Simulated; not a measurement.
# NiGe: magnetic order and moments

The task, for NiGe: relax the cell, then find which magnetic order is lowest, then follow the energy without spin against volume.

Method: DFT PBE, scalar-relativistic, plane waves, PAW.

## Step 1: The starting structure

Symmetry: F-43m, No. 216, cubic system. The conventional cell has a = 5.076 Å, b = 5.076 Å, c = 5.076 Å, α = 90.00°, β = 90.00°, γ = 90.00°. Ni (site symmetry -43m) has 4 Ge at 2.20 Å as nearest neighbours. Ge (site symmetry -43m) has 4 Ni at 2.20 Å as nearest neighbours.

Structure file:

```cif
data_structure
_symmetry_space_group_name_H-M 'P 1'
_symmetry_Int_Tables_number 1
_cell_length_a 3.5890
_cell_length_b 3.5890
_cell_length_c 3.5890
_cell_angle_alpha 60.000
_cell_angle_beta 60.000
_cell_angle_gamma 60.000
_cell_volume 32.69
loop_
_atom_site_label
_atom_site_type_symbol
_atom_site_fract_x
_atom_site_fract_y
_atom_site_fract_z
_atom_site_occupancy
Ni1 Ni 0.00000 0.00000 0.00000 1
Ge1 Ge 0.25000 0.25000 0.25000 1
```


## Step 2: Quick check of gap, pressure and forces

Input file input.yaml:

```yaml
crystal:
  lattice:
    - [0.0, 2.5377763786, 2.5377763786]
    - [2.5377763786, 0.0, 2.5377763786]
    - [2.5377763786, 2.5377763786, 0.0]
  atoms:
    - { symbol: Ni, position: [0.0, 0.0, 0.0], spin: 1.0 }
    - { symbol: Ge, position: [0.25, 0.25, 0.25] }
basis:
  ecutwfc: 420
kpoints:
  mp_grid: { grid: [6, 6, 6] }
hamiltonian:
  xc: pbe
scf:
  occupations: { method: gaussian, width: 0.1 }
  lower_state_search: "off"
output:
  forces: true
  stress: true
  eigenvalues: true
  populations: true
magnetization:
  spin_polarized: true
```

Command:

```console
$ dft run input.yaml --threads 1 --pin off --max-ram 2560MiB --backend cpu --events-out ev --progress --plain --runs-dir out
```

The log of the run, shortened:

```text
[...]
SCF converged after 18 iterations
Magnetization: -0.0000 μB (16.0000 up, 16.0000 down)
Absolute magnetization: 0.0000 μB (∫|ρ↑−ρ↓|, with the PAW one-centre terms)
Spin contamination: 0.0000 ħ² per cell (⟨S²⟩ above its minimum at these occupations)
Per-site moments (μB) at R_I (Å): [(-1.0531721495064674e-7, 0.9065837603590662), (-2.2674496263155553e-7, 0.9065837603590662)]
Free energy (F): -10133.885954 eV
[...]
E sigma→0 (E₀):  -10133.880767 eV
Entropy (-TS):   -0.010375 eV (-5.187 meV/atom)
Fermi energy:    11.722684 eV
[...]
--- Forces (eV/Å), atoms counted from 1 ---
  atom   1  Ni     0.00000000    -0.00000000     0.00000000
  atom   2  Ge    -0.00000000    -0.00000000     0.00000000
[...]
--- Stress (GPa, compression-positive) ---
       17.558717      -0.000000       0.000000
       -0.000000      17.558717      -0.000000
        0.000000      -0.000000      17.558717
  P = ⅓ Tr σ = 17.5587 GPa (175.587 kbar)
--- Band table (eV; the first three rows and the last of 32) ---
  k-point 0 ↑: bands = ["-91.7473", "-52.1725", "-52.1725", "-52.1725", "-12.5770", "-12.5770", "-12.5770", "-12.5392", "-12.5392", "0.3209", "8.4813", "8.4813", "8.4813", "9.6303", "9.6303", "17.5562", "17.5562", "17.5562", "19.6951", "20.0577", "20.0577"]
[...]
--- Löwdin populations: 2 sites ---
  site symbol       q [e]    m [muB]
     0     Ni     17.5963    -0.0000
     1     Ge     14.2455    -0.0000
  spilling = 0.004945 (of n_electrons = 32.000000)
```

It took 1.6 s on 1 thread of AMD EPYC 9R45 (Zen 5), shared host; peak memory 0.37 GiB.

By site:

| atom | Löwdin electrons |
| --- | --- |
| Ni1 | 17.60 |
| Ge2 | 14.25 |

The Löwdin counts miss 0.16 of the 32 electrons, which the atomic orbitals do not span, so they are no charges.

Read-out: pressure 17.6 GPa, largest force 0.00 eV/Å, gap on this mesh none (metal). With stress or forces this large, a rough relaxation on a coarse mesh goes ahead of the careful one.

## Step 3: Rough relaxation on the coarse mesh

Input file input.yaml:

```yaml
crystal:
  lattice:
    - [0.0, 2.5377763786, 2.5377763786]
    - [2.5377763786, 0.0, 2.5377763786]
    - [2.5377763786, 2.5377763786, 0.0]
  atoms:
    - { symbol: Ni, position: [0.0, 0.0, 0.0] }
    - { symbol: Ge, position: [0.25, 0.25, 0.25] }
basis:
  ecutwfc: 420
kpoints:
  mp_grid: { grid: [6, 6, 6] }
hamiltonian:
  xc: pbe
scf:
  occupations: { method: gaussian, width: 0.1 }
output:
  forces: true
  stress: true
  eigenvalues: true
relax:
  adjacent_minimum: "off"
  f_tol: 0.05
  max_steps: 80
  cell: { stress_tol: 0.5 }
```

Command:

```console
$ dft run input.yaml --threads 1 --pin off --max-ram 2560MiB --backend cpu --events-out ev --progress --plain --runs-dir out
```

The log of the run:

```text
Warning: RAYON_NUM_THREADS=1 ignored (pool sized by the plan → 1); use --threads N
Engine: dft, x86_64-unknown-linux-gnu
Pseudopotentials: kind: paw
Pseudopotential: Ni, paw, valence charge 18, recommended cutoff 420 eV (normal), Ni.paw
Pseudopotential: Ge, paw, valence charge 14, recommended cutoff 420 eV (normal), Ge.paw
Functional definition: PBE
  parameter kappa = 0.804
  parameter beta = 0.06672455060314922
  exchange = pbe_x(kappa = kappa, mu = beta*pi^2/3)
  correlation = pbe_c(beta = beta)
Crystal: 2 atoms, lattice volume = 32.688 Å³
Basis set: ecut = 420 eV, 609 PW (Γ), exchange–correlation on 48×48×48 points (8 copies of the dense FFT grid, shifted against one another)
Bands: 20, of which v1, the nominal top of the filled ones, is band 16 counted from 1 (15 counted from 0)
Symmetry: 24 space group operations
Space group: F-43m (ITA 216), of the structure as read, at distance tolerance 3.2e-5 Å
k-points: 16 of 216 (time reversal used)
Non-local potential: Ni, projectors of the file, l = 0: 3, l = 1: 2, l = 2: 3, l = 3: 1
Non-local potential: Ge, projectors of the file, l = 0: 2, l = 1: 2, l = 2: 3, l = 3: 1
PAW form: soft (Blöchl's): semilocal exchange-correlation on the pseudo side does not see the compensation charge
PAW one-centre angular grid: Ni, 590 points (default); XC on 64 Gauss nodes
PAW one-centre angular grid: Ge, 590 points (default); XC on 64 Gauss nodes
Initial density: superposition of atomic densities (neutral atoms: chi_scale 0, normalization atom), corrected by the library's trained network
Initial wavefunctions: pseudopotential atomic-orbital guess
Functional: x = pbe(κ = 0.804, μ = 0.2195149727645171), c = pbe(β = 0.06672455060314922)
SCF iter   1: F=—  HF=-10133.890212 eV  |F-HF|=—  |Δ(HF+E_count)|=         —  Δρ=1.36e-2  dr2=4.34e-2  ethr=1.77e-3  ⟨swp⟩=5.6  Hψ=1290  notcnv=0
preconditioner: auto → LDOS  [insulator: Δε(μ)=0.141 eV  Ē_g=17.241 eV  σ=0.100 eV  W_gap=0.60  n_scr=14 (ndim 8)  ℏωp=31.8 eV  f_vac=0.011  D(μ)=2.05/eV (n_scr^D=14)  ε∞_Penn≈4.4  β→1.0]
SCF iter   2: F=—  HF=-10133.888067 eV  |F-HF|=—  |Δ(HF+E_count)|=   2.14e-3  Δρ=9.62e-3  dr2=1.43e-2  ethr=1.36e-4  ⟨swp⟩=2.1  Hψ=592  notcnv=0  defer=4
SCF iter   3: F=—  HF=-10133.886163 eV  |F-HF|=—  |Δ(HF+E_count)|=   1.90e-3  Δρ=2.91e-3  dr2=2.32e-3  ethr=4.48e-5  ⟨swp⟩=2.0  Hψ=454  notcnv=0  defer=4
SCF iter   4: F=—  HF=-10133.885965 eV  |F-HF|=—  |Δ(HF+E_count)|=   1.98e-4  Δρ=4.05e-4  dr2=5.82e-5  ethr=7.24e-6  ⟨swp⟩=1.1  Hψ=317  notcnv=0  defer=4
SCF iter   5: F=—  HF=-10133.885958 eV  |F-HF|=—  |Δ(HF+E_count)|=   7.47e-6  Δρ=2.42e-4  dr2=1.09e-5  ethr=1.82e-7  ⟨swp⟩=2.0  Hψ=507  notcnv=0  defer=4
SCF iter   6: F=—  HF=-10133.885954 eV  |F-HF|=—  |Δ(HF+E_count)|=   3.92e-6  Δρ=4.64e-5  dr2=4.52e-7  ethr=3.41e-8  ⟨swp⟩=2.1  Hψ=420  notcnv=0  defer=4
SCF iter   7: F=-10133.885954 eV  HF=-10133.885954 eV  |F-HF|=4.14e-8  |Δ(HF+E_count)|=   1.23e-8  Δρ=1.54e-5  dr2=4.93e-8  ethr=3.13e-10  ⟨swp⟩=5.7  Hψ=1390  notcnv=0
SCF 1 converged in 7 iterations: F = -10133.885954 eV  dr2 = 4.93e-8
relax step   1: F+E_penalty+E_count = -10133.88595388 eV  Δ(F+E_penalty+E_count) = +0.000e0 eV  max|allowed force component| = 7.517e-17 eV/Å  Δτ_max = 0.0000 Å  P = +17.559 GPa  Ω = 32.688 Å³  (7 SCF iters, dr2 threshold 1.00e-7 eV, accepted)
Crystal: 2 atoms, lattice volume = 35.610 Å³
Basis set: ecut = 420 eV, 725 PW (Γ), exchange–correlation on 48×48×48 points (8 copies of the dense FFT grid, shifted against one another)
Initial density: handed on by an earlier stage of this run
Initial wavefunctions: those handed on with the density
iter 1 solved again at ethr=1.10e-4 eV; its pass at ethr=3.10e-3 eV (dr2=3.53e-2 eV) is discarded
SCF iter   1: F=—  HF=-10134.096546 eV  |F-HF|=—  |Δ(HF+E_count)|=         —  Δρ=9.12e-3  dr2=3.32e-2  ethr=1.10e-4  ⟨swp⟩=1.0  Hψ=1761  notcnv=0
preconditioner: auto → LDOS  [insulator: Δε(μ)=0.151 eV  Ē_g=16.813 eV  σ=0.100 eV  W_gap=0.62  n_scr=14 (ndim 8)  ℏωp=30.5 eV  f_vac=0.032  D(μ)=1.91/eV (n_scr^D=14)  ε∞_Penn≈4.3  β→1.0]
SCF iter   2: F=—  HF=-10134.092638 eV  |F-HF|=—  |Δ(HF+E_count)|=   3.91e-3  Δρ=4.37e-3  dr2=3.21e-3  ethr=1.04e-4  ⟨swp⟩=2.0  Hψ=410  notcnv=0
SCF iter   3: F=—  HF=-10134.093682 eV  |F-HF|=—  |Δ(HF+E_count)|=   1.04e-3  Δρ=5.62e-3  dr2=6.82e-3  ethr=1.00e-5  ⟨swp⟩=2.0  Hψ=615  notcnv=0
SCF iter   4: F=—  HF=-10134.092844 eV  |F-HF|=—  |Δ(HF+E_count)|=   8.38e-4  Δρ=1.33e-3  dr2=3.88e-4  ethr=1.00e-5  ⟨swp⟩=2.2  Hψ=444  notcnv=0
SCF iter   5: F=—  HF=-10134.092816 eV  |F-HF|=—  |Δ(HF+E_count)|=   2.81e-5  Δρ=4.59e-4  dr2=5.17e-5  ethr=1.21e-6  ⟨swp⟩=2.0  Hψ=526  notcnv=0
SCF iter   6: F=—  HF=-10134.092773 eV  |F-HF|=—  |Δ(HF+E_count)|=   4.36e-5  Δρ=9.12e-5  dr2=2.14e-6  ethr=1.61e-7  ⟨swp⟩=2.0  Hψ=400  notcnv=0
SCF iter   7: F=—  HF=-10134.092773 eV  |F-HF|=—  |Δ(HF+E_count)|=   4.35e-7  Δρ=4.13e-5  dr2=4.11e-7  ethr=6.67e-9  ⟨swp⟩=2.0  Hψ=430  notcnv=0
SCF iter   8: F=-10134.092773 eV  HF=-10134.092773 eV  |F-HF|=7.07e-8  |Δ(HF+E_count)|=   1.90e-8  Δρ=1.58e-5  dr2=6.56e-8  ethr=6.25e-10  ⟨swp⟩=4.9  Hψ=1335  notcnv=0
SCF 2 converged in 8 iterations: F = -10134.092773 eV  dr2 = 6.56e-8
relax step   2: F+E_penalty+E_count = -10134.09277293 eV  Δ(F+E_penalty+E_count) = -2.068e-1 eV  max|allowed force component| = 1.185e-16 eV/Å  Δτ_max = 0.0000 Å  P = +6.035 GPa  Ω = 35.610 Å³  energy of the carried Pulay correction = -8.947e-4 eV  (8 SCF iters, dr2 threshold 2.00e-7 eV, accepted)
Crystal: 2 atoms, lattice volume = 37.357 Å³
iter 1 solved again at ethr=3.60e-5 eV; its pass at ethr=3.10e-3 eV (dr2=1.15e-2 eV) is discarded
SCF iter   1: F=—  HF=-10134.131451 eV  |F-HF|=—  |Δ(HF+E_count)|=         —  Δρ=4.86e-3  dr2=1.04e-2  ethr=3.60e-5  ⟨swp⟩=1.4  Hψ=1770  notcnv=0
preconditioner: auto → LDOS  [insulator: Δε(μ)=0.155 eV  Ē_g=16.578 eV  σ=0.100 eV  W_gap=0.62  n_scr=14 (ndim 8)  ℏωp=29.8 eV  f_vac=0.035  D(μ)=1.83/eV (n_scr^D=14)  ε∞_Penn≈4.2  β→1.0]
SCF iter   2: F=—  HF=-10134.130228 eV  |F-HF|=—  |Δ(HF+E_count)|=   1.22e-3  Δρ=3.01e-3  dr2=1.76e-3  ethr=3.25e-5  ⟨swp⟩=1.9  Hψ=390  notcnv=0
SCF iter   3: F=—  HF=-10134.130412 eV  |F-HF|=—  |Δ(HF+E_count)|=   1.85e-4  Δρ=2.71e-3  dr2=1.66e-3  ethr=5.49e-6  ⟨swp⟩=2.0  Hψ=565  notcnv=0
SCF iter   4: F=—  HF=-10134.130199 eV  |F-HF|=—  |Δ(HF+E_count)|=   2.13e-4  Δρ=2.21e-4  dr2=1.58e-5  ethr=5.18e-6  ⟨swp⟩=2.0  Hψ=388  notcnv=0
SCF iter   5: F=—  HF=-10134.130166 eV  |F-HF|=—  |Δ(HF+E_count)|=   3.32e-5  Δρ=1.13e-4  dr2=4.30e-6  ethr=4.93e-8  ⟨swp⟩=2.0  Hψ=464  notcnv=0
SCF iter   6: F=—  HF=-10134.130165 eV  |F-HF|=—  |Δ(HF+E_count)|=   4.01e-7  Δρ=2.68e-5  dr2=2.07e-7  ethr=1.34e-8  ⟨swp⟩=2.0  Hψ=451  notcnv=0
SCF iter   7: F=-10134.130165 eV  HF=-10134.130165 eV  |F-HF|=3.70e-9  |Δ(HF+E_count)|=   1.61e-7  Δρ=6.16e-6  dr2=1.03e-8  ethr=6.25e-10  ⟨swp⟩=5.2  Hψ=1428  notcnv=0
SCF 3 converged in 7 iterations: F = -10134.130165 eV  dr2 = 1.03e-8
relax step   3: F+E_penalty+E_count = -10134.13016542 eV  Δ(F+E_penalty+E_count) = -3.739e-2 eV  max|allowed force component| = 1.116e-16 eV/Å  Δτ_max = 0.0000 Å  P = +1.108 GPa  Ω = 37.357 Å³  energy of the carried Pulay correction = -1.394e-3 eV  (7 SCF iters, dr2 threshold 2.00e-7 eV, accepted)
Crystal: 2 atoms, lattice volume = 37.774 Å³
iter 1 solved again at ethr=1.36e-6 eV; its pass at ethr=3.10e-3 eV (dr2=4.34e-4 eV) is discarded
SCF iter   1: F=—  HF=-10134.131703 eV  |F-HF|=—  |Δ(HF+E_count)|=         —  Δρ=1.15e-3  dr2=5.80e-4  ethr=1.36e-6  ⟨swp⟩=2.0  Hψ=1693  notcnv=0
preconditioner: auto → LDOS  [insulator: Δε(μ)=0.156 eV  Ē_g=16.524 eV  σ=0.100 eV  W_gap=0.62  n_scr=14 (ndim 8)  ℏωp=29.6 eV  f_vac=0.032  D(μ)=1.81/eV (n_scr^D=14)  ε∞_Penn≈4.2  β→1.0]
SCF iter   2: F=—  HF=-10134.131658 eV  |F-HF|=—  |Δ(HF+E_count)|=   4.49e-5  Δρ=1.07e-3  dr2=2.40e-4  ethr=1.36e-6  ⟨swp⟩=2.0  Hψ=399  notcnv=0
SCF iter   3: F=—  HF=-10134.131652 eV  |F-HF|=—  |Δ(HF+E_count)|=   6.13e-6  Δρ=6.41e-4  dr2=9.91e-5  ethr=7.48e-7  ⟨swp⟩=2.0  Hψ=404  notcnv=0
SCF iter   4: F=—  HF=-10134.131600 eV  |F-HF|=—  |Δ(HF+E_count)|=   5.12e-5  Δρ=1.87e-4  dr2=8.53e-6  ethr=3.10e-7  ⟨swp⟩=1.1  Hψ=323  notcnv=0
SCF iter   5: F=—  HF=-10134.131600 eV  |F-HF|=—  |Δ(HF+E_count)|=   3.29e-7  Δρ=4.35e-5  dr2=5.37e-7  ethr=2.67e-8  ⟨swp⟩=2.0  Hψ=367  notcnv=0
SCF iter   6: F=-10134.131600 eV  HF=-10134.131600 eV  |F-HF|=4.88e-9  |Δ(HF+E_count)|=   1.68e-8  Δρ=4.95e-6  dr2=9.37e-9  ethr=6.25e-10  ⟨swp⟩=5.5  Hψ=1462  notcnv=0
SCF 4 converged in 6 iterations: F = -10134.131600 eV  dr2 = 9.37e-9
relax step   4: F+E_penalty+E_count = -10134.13160001 eV  Δ(F+E_penalty+E_count) = -1.435e-3 eV  max|allowed force component| = 9.310e-17 eV/Å  Δτ_max = 0.0000 Å  P = +0.092 GPa  Ω = 37.774 Å³  energy of the carried Pulay correction = -1.510e-3 eV  (6 SCF iters, dr2 threshold 2.00e-7 eV, accepted)
Basis set: ecut = 420 eV, 725 PW (Γ), exchange–correlation on 54×54×54 points (8 copies of the dense FFT grid, shifted against one another)
Initial wavefunctions: pseudopotential atomic-orbital guess (no wavefunctions were taken with the density)
iter 1 solved again at ethr=1.33e-6 eV; its pass at ethr=3.10e-3 eV (dr2=4.24e-4 eV) is discarded
SCF iter   1: F=—  HF=-10134.097179 eV  |F-HF|=—  |Δ(HF+E_count)|=         —  Δρ=3.20e-3  dr2=2.78e-4  ethr=1.33e-6  ⟨swp⟩=2.3  Hψ=2017  notcnv=0
preconditioner: auto → LDOS  [insulator: Δε(μ)=0.156 eV  Ē_g=16.535 eV  σ=0.100 eV  W_gap=0.62  n_scr=14 (ndim 8)  ℏωp=29.6 eV  f_vac=0.030  D(μ)=1.79/eV (n_scr^D=14)  ε∞_Penn≈4.2  β→1.0]
SCF iter   2: F=—  HF=-10134.134645 eV  |F-HF|=—  |Δ(HF+E_count)|=   3.75e-2  Δρ=2.88e-3  dr2=2.19e-3  ethr=8.67e-7  ⟨swp⟩=2.0  Hψ=578  notcnv=0  recentre
SCF iter   3: F=—  HF=-10134.127760 eV  |F-HF|=—  |Δ(HF+E_count)|=   6.89e-3  Δρ=1.39e-3  dr2=3.60e-5  ethr=8.67e-7  ⟨swp⟩=2.0  Hψ=558  notcnv=0
SCF iter   4: F=—  HF=-10134.134365 eV  |F-HF|=—  |Δ(HF+E_count)|=   6.60e-3  Δρ=8.97e-4  dr2=1.99e-4  ethr=1.13e-7  ⟨swp⟩=2.0  Hψ=562  notcnv=0
SCF iter   5: F=—  HF=-10134.134409 eV  |F-HF|=—  |Δ(HF+E_count)|=   4.46e-5  Δρ=2.97e-5  dr2=1.99e-7  ethr=1.13e-7  ⟨swp⟩=2.0  Hψ=411  notcnv=0
SCF iter   6: F=—  HF=-10134.134414 eV  |F-HF|=—  |Δ(HF+E_count)|=   4.27e-6  Δρ=1.04e-5  dr2=4.55e-8  ethr=6.22e-10  ⟨swp⟩=2.4  Hψ=588  notcnv=0
SCF iter   7: F=—  HF=-10134.134414 eV  |F-HF|=—  |Δ(HF+E_count)|=   3.46e-8  Δρ=3.66e-6  dr2=6.35e-9  ethr=1.42e-10  ⟨swp⟩=2.0  Hψ=474  notcnv=0
SCF iter   8: F=—  HF=-10134.134414 eV  |F-HF|=—  |Δ(HF+E_count)|=   3.52e-9  Δρ=3.17e-6  dr2=2.43e-9  ethr=6.25e-12  ⟨swp⟩=4.0  Hψ=1114  notcnv=0
SCF iter   9: F=-10134.134414 eV  HF=-10134.134414 eV  |F-HF|=3.09e-11  |Δ(HF+E_count)|=  1.49e-10  Δρ=4.35e-7  dr2=4.62e-11  ethr=6.25e-12  ⟨swp⟩=3.9  Hψ=1009  notcnv=0
SCF 5 converged in 9 iterations: F = -10134.134414 eV  dr2 = 4.62e-11
relax step   5: F+E_penalty+E_count = -10134.13441364 eV  Δ(F+E_penalty+E_count) = -2.814e-3 eV  max|allowed force component| = 9.888e-17 eV/Å  Δτ_max = 0.0000 Å  P = +0.263 GPa  Ω = 37.774 Å³  stress off target by 2.63e-1 GPa  SCF on the basis re-selected at this cell (its energy is not comparable with the rows above)  (9 SCF iters)
basis re-selected at this cell: Δ(F+E_penalty+E_count) = -2.814e-3 eV, ΔP = +0.170 GPa vs the last step (what re-selecting the basis moved, of the pressure what is left beyond the Pulay correction that the steps carried, after the strain that the cell walked since its last selection, with what the two solves' SCF thresholds leave and, on support functions, any second-order correction that the steps lacked; it is no measure of the basis error at this ecutwfc). The dense FFT grid was sized anew with the basis: this SCF ran on 27×27×27 points, the steps before it on 24×24×24, so part of this shift can come from that change (see relax.cell in the input reference). This SCF's stress stands 2.63e-1 GPa from its target on what of the cell is left free (relax.cell.stress_tol is 5.00e-1 GPa) and its largest allowed force component is 9.89e-17 eV/Å (relax.f_tol is 5.00e-2 eV/Å): within both
SCF converged after 9 iterations
Free energy (F): -10134.134414 eV
Harris-Foulkes:  -10134.134414 eV  (|F-HF|=3.09e-11)
Internal energy: -10134.125403 eV  (E = F + TS)
E sigma→0 (E₀):  -10134.129908 eV
Entropy (-TS):   -0.009010 eV (-4.505 meV/atom)
Fermi energy:    9.552377 eV
--- Per-component energies (eV) ---
  E_band       = -568.115647
  E_kinetic    = 394.757909
  E_local      = -7005.856813  (includes V_loc(G=0)·N_el)
  E_nonlocal   = 1056.581257
  E_hartree    = 3000.834196
  E_xc         = -159.166907
  E_vxc        = -172.230314  (∫ρ·V_xc dr)
  E_paw        = -3652.126070  (= ΣΔE_a)
  E_vpaw       = -843.037195  (= ΣTr[D̂ρ^β])
  E_aug_tail   = 0.000658  (compensation charges beyond the density's cutoff)
  E_ewald      = -3769.149633
  E_smearing   = -0.009010  (= −TS)
  E_closure    = -0.000000  (closes the sum)
  Σ components = -10134.134414   (vs F -10134.134414, Δ=0.00e0)
--- Forces (eV/Å), atoms counted from 1 ---
  atom   1  Ni     0.00000000    -0.00000000    -0.00000000
  atom   2  Ge    -0.00000000    -0.00000000     0.00000000
  max |Σ_I F_I| component: 1.54e-16 eV/Å
--- Stress (GPa, compression-positive) ---
        0.262646       0.000000       0.000000
        0.000000       0.262646      -0.000000
        0.000000       0.000000       0.262646
  P = ⅓ Tr σ = 0.2626 GPa (2.626 kbar)
--- Band table (eV; the first three rows and the last of 16) ---
  k-point 0: bands = ["-93.6323", "-54.0484", "-54.0484", "-54.0484", "-14.7117", "-14.7117", "-14.7117", "-14.6856", "-14.6856", "-0.9867", "6.7994", "6.7994", "6.7994", "7.8020", "7.8020", "14.4974", "14.4974", "14.4974", "16.2310", "17.2931"]
  k-point 1: bands = ["-93.6322", "-54.0487", "-54.0485", "-54.0485", "-14.7118", "-14.7105", "-14.7105", "-14.6852", "-14.6852", "-0.6262", "6.5872", "6.8647", "6.8647", "7.7848", "7.7848", "11.7611", "13.8035", "13.8035", "16.4321", "18.0831"]
  k-point 2: bands = ["-93.6322", "-54.0492", "-54.0486", "-54.0486", "-14.7121", "-14.7083", "-14.7083", "-14.6841", "-14.6841", "0.3128", "5.9346", "6.9574", "6.9574", "7.8166", "7.8166", "9.0150", "12.8970", "12.8970", "16.0799", "18.2041"]
  k-point 15: bands = ["-93.6321", "-54.0493", "-54.0490", "-54.0488", "-14.7149", "-14.7056", "-14.7011", "-14.6881", "-14.6799", "1.7953", "5.7354", "6.9864", "7.4353", "7.8194", "8.0501", "8.1256", "9.0000", "9.7183", "16.4379", "17.2508"]
--- Relaxed structure (4 steps of the walk, 4 accepted, 1 SCFs on fresh bases) ---
  F+E_penalty+E_count = -10134.13441364 eV   max|allowed force component| = 9.888e-17 eV/Å   (the final SCF, on the basis selected at the relaxed cell)
  cell:  # Å, volume = 37.7742 Å³
    - [-7.184474566382782e-33, 2.663106608947903, 2.663106608947903]
    - [2.663106608947903, -5.604909236185147e-34, 2.663106608947903]
    - [2.663106608947903, 2.663106608947903, -8.45831757460668e-33]
  atoms:
    - { symbol: Ni, position: [-6.134478139369563e-34, 8.664159846326085e-34, 1.9605033228913046e-34] }
    - { symbol: Ge, position: [0.25, 0.25, 0.25] }
```

Run time: 2.8 s. Hardware: 1 thread of AMD EPYC 9R45 (Zen 5), shared host; peak memory 0.39 GiB.

Relaxation path:

| step | energy from step 1 (eV/cell) | largest force component (eV/Å) | pressure (GPa) | volume (Å³) |
| --- | --- | --- | --- | --- |
| 1 | 0.0000 | 0.0000 | 17.56 | 32.69 |
| 2 | -0.2068 | 0.0000 | 6.03 | 35.61 |
| 3 | -0.2442 | 0.0000 | 1.11 | 37.36 |
| 4 | -0.2456 | 0.0000 | 0.09 | 37.77 |
| 5 | -0.2485 | 0.0000 | 0.26 | 37.77 |

Step 1 is the start. Step 5 repeats the geometry before it on a plane-wave basis chosen anew for that cell, so its energy need not be comparable with the rows above.

Lengths and angles in the start's conventional setting:

|  | before | after | change |
| --- | --- | --- | --- |
| a (Å) | 5.076 | 5.326 | +4.9 % |
| b (Å) | 5.076 | 5.326 | +4.9 % |
| c (Å) | 5.076 | 5.326 | +4.9 % |
| volume (Å³/atom) | 16.34 | 18.89 | +15.6 % |
| shortest distance (Å) | 2.198 | 2.306 | +4.9 % |
| space group (0.01 Å) | F-43m | F-43m | same |

The run keeps the 24 symmetry operations of the start, so it could not have lowered the symmetry.

(Part 1 of 2 ends here.)
